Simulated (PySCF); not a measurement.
# C4H10P2S: runs on many settings

Which settings matter for C4H10P2S (`C=CC[P@@](C)(P)=S`)?

Computed with PySCF 2.14.0, with density-fitted response routines of our own, on a single molecule in the gas phase. Atoms count from 0, in the outputs and in this text.

### 1 The starting structure

17 atoms, charge 0, multiplicity 1; geometry from: GFN2-xTB.

Bonds of the start (Å): C0–C1 1.32, C1–C2 1.49, C2–P3 1.86, P3–C4 1.84, P3–P5 2.20, P3–S6 1.95, C0–H7 1.08, C0–H8 1.08, C1–H9 1.08, C2–H10 1.09, C2–H11 1.09, C4–H12 1.09, C4–H13 1.09, C4–H14 1.09, P5–H15 1.39, P5–H16 1.39.

### 2 NMR shieldings: PBE0/pcSseg-1

What the job is given:

```
{"job": {"kind": "nmr", "xc": "PBE0", "basis": "pcSseg-1"}, "charge": 0, "multiplicity": 1}
C     -2.353319    -0.557986     0.629946
C     -1.139726    -1.080548     0.621817
C     -0.244226    -1.091875    -0.564101
P      1.105295     0.179644    -0.397854
C      0.186353     1.770265    -0.452954
P      1.691526     0.034867     1.721227
S      2.504141     0.025946    -1.746018
H     -2.789388    -0.124361    -0.255560
H     -2.963647    -0.552839     1.516049
H     -0.725534    -1.516736     1.524203
H      0.257669    -2.056535    -0.686489
H     -0.778555    -0.855215    -1.488665
H     -0.611730     1.772970     0.286951
H      0.888443     2.578151    -0.248679
H     -0.219530     1.902211    -1.455302
H      2.335042    -1.176591     1.473433
H      2.850187     0.760661     1.460472
```

With the program's defaults for keys left out, this is: GIAO PBE0/pcSseg-1 NMR shielding, non-relativistic, gas phase.

On the command line:

```
$ OMP_NUM_THREADS=1 python probes_run.py task.json out
```

This one command runs all jobs of the session in turn.

The program printed:

```text
coarse grid: 15416 points
cycle   1  E = -1238.5713096006  dE =  7.607e-01  |g| = 4.905e-01  |ddm| = 3.803e+00
cycle   2  E = -1238.5110666959  dE =  6.024e-02  |g| = 6.718e-01  |ddm| = 1.938e+00
cycle   3  E = -1238.6368130249  dE = -1.257e-01  |g| = 1.304e-01  |ddm| = 1.377e+00
cycle   4  E = -1238.6414830225  dE = -4.670e-03  |g| = 3.633e-02  |ddm| = 2.395e-01
cycle   5  E = -1238.6418045613  dE = -3.215e-04  |g| = 1.311e-02  |ddm| = 5.202e-02
cycle   6  E = -1238.6418470782  dE = -4.252e-05  |g| = 3.874e-03  |ddm| = 1.632e-02
cycle   7  E = -1238.6418506481  dE = -3.570e-06  |g| = 1.334e-03  |ddm| = 5.631e-03
final grid: 134152 points
cycle   8  E = -1238.6865263664  dE = -3.355e-05  |g| = 8.993e-03  |ddm| = 3.412e-02
cycle   9  E = -1238.6865132946  dE =  1.307e-05  |g| = 1.127e-02  |ddm| = 2.283e-02
cycle  10  E = -1238.6865471866  dE = -3.389e-05  |g| = 1.053e-03  |ddm| = 1.478e-02
cycle  11  E = -1238.6865475272  dE = -3.407e-07  |g| = 2.420e-04  |ddm| = 2.255e-03
cycle  12  E = -1238.6865475404  dE = -1.313e-08  |g| = 8.960e-05  |ddm| = 4.325e-04
cycle  13  E = -1238.6865475422  dE = -1.807e-09  |g| = 4.032e-05  |ddm| = 1.358e-04
cycle  14  E = -1238.6865475426  dE = -4.063e-10  |g| = 8.253e-06  |ddm| = 4.015e-05
converged SCF energy = -1238.6865475426

GIAO shielding tensors (ppm)
atom      isotropic    diamagn.    paramagn.     s11        s22        s33       span
  0 C       60.615     254.094    -193.479    -51.697     75.132    158.409    210.106
  1 C       46.306     258.850    -212.544    -74.418     52.675    160.660    235.078
  2 C      134.435     255.069    -120.633    108.664    133.339    161.302     52.638
  3 P      296.348     964.589    -668.241    196.646    245.540    446.859    250.213
  4 C      163.340     256.241     -92.901    143.612    157.406    189.001     45.390
  5 P      450.496     967.400    -516.904    346.863    415.381    589.245    242.382
  6 S      606.799    1058.087    -451.288    479.919    607.714    732.765    252.846
  7 H       26.337      31.658      -5.321     22.149     25.700     31.163      9.015
  8 H       26.269      29.109      -2.840     23.151     25.270     30.386      7.235
  9 H       25.724      31.981      -6.257     22.796     24.690     29.686      6.890
 10 H       28.888      31.753      -2.864     25.682     28.192     32.791      7.109
 11 H       28.960      33.019      -4.059     26.010     28.109     32.761      6.751
 12 H       29.691      32.737      -3.045     24.703     29.052     35.319     10.616
 13 H       30.205      30.569      -0.364     26.530     28.437     35.648      9.118
 14 H       30.445      31.505      -1.060     27.202     27.562     36.571      9.370
 15 H       28.839      30.248      -1.409     25.072     27.214     34.232      9.161
 16 H       28.942      30.015      -1.073     24.945     27.578     34.304      9.359
```

Wall time 30 s (1 thread of Arm Neoverse V1, shared host); peak memory 0.85 GiB.

The references, computed at this level on geometries of the same kind, shield at (ppm): 1H TMS 31.72, 13C TMS 186.9, 31P H3PO4 318.4, 33S CS2 504. Their shielding less the atom's gives the shift. The references are single molecules in the gas phase, so shifts against H2O, NH3, PH3, H3PO4 or CFCl3 are not on the usual liquid scales and can be off by tens of ppm. Atoms listed in one row are averaged.

| atoms | environment | σ (ppm) | δ (ppm) | δ scaled to CDCl3 |
| --- | --- | --- | --- | --- |
| C1 | alkene CH | 46.3 | 140.6 | 135.3 |
| C0 | terminal =CH2 carbon | 60.6 | 126.3 | 121.4 |
| C2 | allylic sp3 CH2 bonded to P | 134.4 | 52.5 | 49.3 |
| C4 | methyl carbon bonded to P | 163.3 | 23.6 | 21.1 |
| H9 | hydrogen on an alkene CH | 25.72 | 5.99 | 5.76 |
| H8 | hydrogen on a terminal =CH2 carbon | 26.27 | 5.45 | 5.24 |
| H7 | hydrogen on a terminal =CH2 carbon | 26.34 | 5.38 | 5.18 |
| H10 | hydrogen on an allylic sp3 CH2 bonded to P | 28.89 | 2.83 | 2.77 |
| H15, H16 | hydrogen on a phosphorus bonded to P | 28.89 | 2.83 | – |
| H11 | hydrogen on an allylic sp3 CH2 bonded to P | 28.96 | 2.76 | 2.70 |
| H12, H13, H14 | hydrogen on a methyl carbon bonded to P | 30.11 | 1.60 | 1.62 |
| P3 | phosphorus bonded to 2 C, P, S | 296.3 | 22.0 | – |
| P5 | phosphorus bonded to P, 2 H | 450.5 | -132.1 | – |
| S6 | sulfur bonded to P | 607 | -103 | – |

The scaled column applies a straight-line fit of computed shieldings to shifts measured in CDCl3, with any fitted terms for Cl, Br or S neighbours (root-mean-square error 0.16 ppm for H, 1.9 ppm for C).

Charges from the same density, by scheme (e):

| atoms | Mulliken | IAO | Hirshfeld | ESP fit |
| --- | --- | --- | --- | --- |
| C0 | -0.13 | -0.32 | -0.09 | -0.64 |
| C1 | -0.26 | -0.14 | -0.04 | 0.04 |
| C2 | -0.31 | -0.47 | -0.11 | -0.17 |
| P3 | 0.10 | 0.90 | 0.30 | 0.24 |
| C4 | -0.41 | -0.65 | -0.16 | -0.54 |
| P5 | -0.02 | -0.04 | 0.05 | -0.23 |
| S6 | -0.35 | -0.61 | -0.34 | -0.41 |

Mayer bond orders: C0–C1 1.96, C1–C2 1.02, C2–P3 0.84, P3–C4 0.90, P3–P5 0.91, P3–S6 1.63.

### 3 Ultraviolet spectrum: PBE0/def2-SVPD

The job, as its differences from that of step 2:

```diff
@@ -1,2 +1,2 @@
-{"job": {"kind": "nmr", "xc": "PBE0", "basis": "pcSseg-1"}, "charge": 0, "multiplicity": 1}
+{"job": {"kind": "uv", "xc": "PBE0", "basis": "def2-SVPD", "nstates": 6, "ntriplets": 2}, "charge": 0, "multiplicity": 1}
 C     -2.353319    -0.557986     0.629946
```

Level: TDDFT PBE0/def2-SVPD, vertical, gas phase, core orbitals frozen in the response.

The program printed:

```text
coarse grid: 15416 points
cycle   1  E = -1238.1264016950  dE =  7.024e-01  |g| = 4.571e-01  |ddm| = 6.188e+00
cycle   2  E = -1238.0738975245  dE =  5.250e-02  |g| = 6.135e-01  |ddm| = 2.161e+00
cycle   3  E = -1238.1872264896  dE = -1.133e-01  |g| = 1.226e-01  |ddm| = 1.390e+00
cycle   4  E = -1238.1916584074  dE = -4.432e-03  |g| = 3.228e-02  |ddm| = 2.901e-01
cycle   5  E = -1238.1919091230  dE = -2.507e-04  |g| = 1.367e-02  |ddm| = 8.119e-02
cycle   6  E = -1238.1919612487  dE = -5.213e-05  |g| = 3.015e-03  |ddm| = 2.709e-02
cycle   7  E = -1238.1919636942  dE = -2.446e-06  |g| = 8.154e-04  |ddm| = 6.717e-03
final grid: 134152 points
cycle   8  E = -1238.3240267732  dE = -4.046e-05  |g| = 8.602e-03  |ddm| = 1.725e-01
cycle   9  E = -1238.3240132517  dE =  1.352e-05  |g| = 1.090e-02  |ddm| = 3.200e-02
cycle  10  E = -1238.3240471382  dE = -3.389e-05  |g| = 1.103e-03  |ddm| = 1.892e-02
cycle  11  E = -1238.3240475257  dE = -3.875e-07  |g| = 2.814e-04  |ddm| = 2.907e-03
cycle  12  E = -1238.3240475462  dE = -2.048e-08  |g| = 1.099e-04  |ddm| = 8.541e-04
cycle  13  E = -1238.3240475495  dE = -3.323e-09  |g| = 3.944e-05  |ddm| = 2.768e-04
cycle  14  E = -1238.3240475499  dE = -4.006e-10  |g| = 1.033e-05  |ddm| = 7.684e-05
converged SCF energy = -1238.3240475499

Static polarisability (au): isotropic 125.622, principal 102.464 125.178 149.224

Singlet excitations
state   eV       nm        f      main configurations
  1   4.5448    272.8   0.03724   H->L 0.82, H-1->L 0.14
  2   4.5817    270.6   0.01582   H-1->L 0.76, H->L 0.16
  3   5.1304    241.7   0.01006   H-1->L+1 0.73, H->L+1 0.19
  4   5.2009    238.4   0.07883   H->L+1 0.73, H-1->L+1 0.17
  5   5.4762    226.4   0.02059   H->L+2 0.77, H->L+3 0.15
  6   5.7048    217.3   0.02760   H-1->L+2 0.87

Triplet excitations (Tamm-Dancoff, eV): 3.9353 4.1095
```

Run time: 43 s. Hardware: 1 thread of Arm Neoverse V1, shared host; peak memory 0.98 GiB.

Frontier orbitals and where they lie:

| orbital | eV | atoms |
| --- | --- | --- |
| HOMO−3 | -8.54 | P5 48 %, S6 19 %, P3 12 % |
| HOMO−2 | -8.14 | C0 34 %, C1 32 %, C2 7 % |
| HOMO−1 | -6.46 | S6 73 %, P3 13 %, C4 5 % |
| HOMO | -6.33 | S6 67 %, P5 15 %, P3 12 % |
| LUMO | -0.81 | C0 21 %, P5 18 %, C1 18 % |
| LUMO+1 | -0.23 | P5 32 %, P3 14 %, C1 11 % |
| LUMO+2 | 0.28 | P5 32 %, H15 14 %, C4 11 % |

With each of the 6 states as a Gaussian band of 0.4 eV half-width at 1/e, the curve within the window shown has maxima at 236 nm (ε 4,500) L/(mol cm). Beyond the last state computed it falls off for lack of states. The curve at chosen wavelengths:

nm, ε (L/mol/cm) and a bar:
```
      206        842 ####
      210       1360 ########
      215       2123 #############
      219       2774 ##################
      223       3410 ######################
      227       3968 ##########################
      232       4431 #############################
      236       4534 ##############################
      240       4394 #############################
      245       3976 ##########################
      249       3576 #######################
      253       3219 #####################
      257       2952 ###################
      262       2740 ##################
      266       2622 #################
      270       2499 ################
      274       2338 ###############
      279       2066 #############
      283       1801 ###########
      287       1515 #########
      292       1161 #######
      296        904 #####
      300        683 ###
      304        501 ##
      309        328 #
      313        227
```

Further results of this job:

| property | computed |
| --- | --- |
| dipole moment (D) | 4.05 |
| polarisability (Å³) | 18.62 |
| HOMO–LUMO gap (eV) | 5.52 |
| −ε(HOMO) (eV) | 6.33 |

(Part 1 of 2 ends here.)
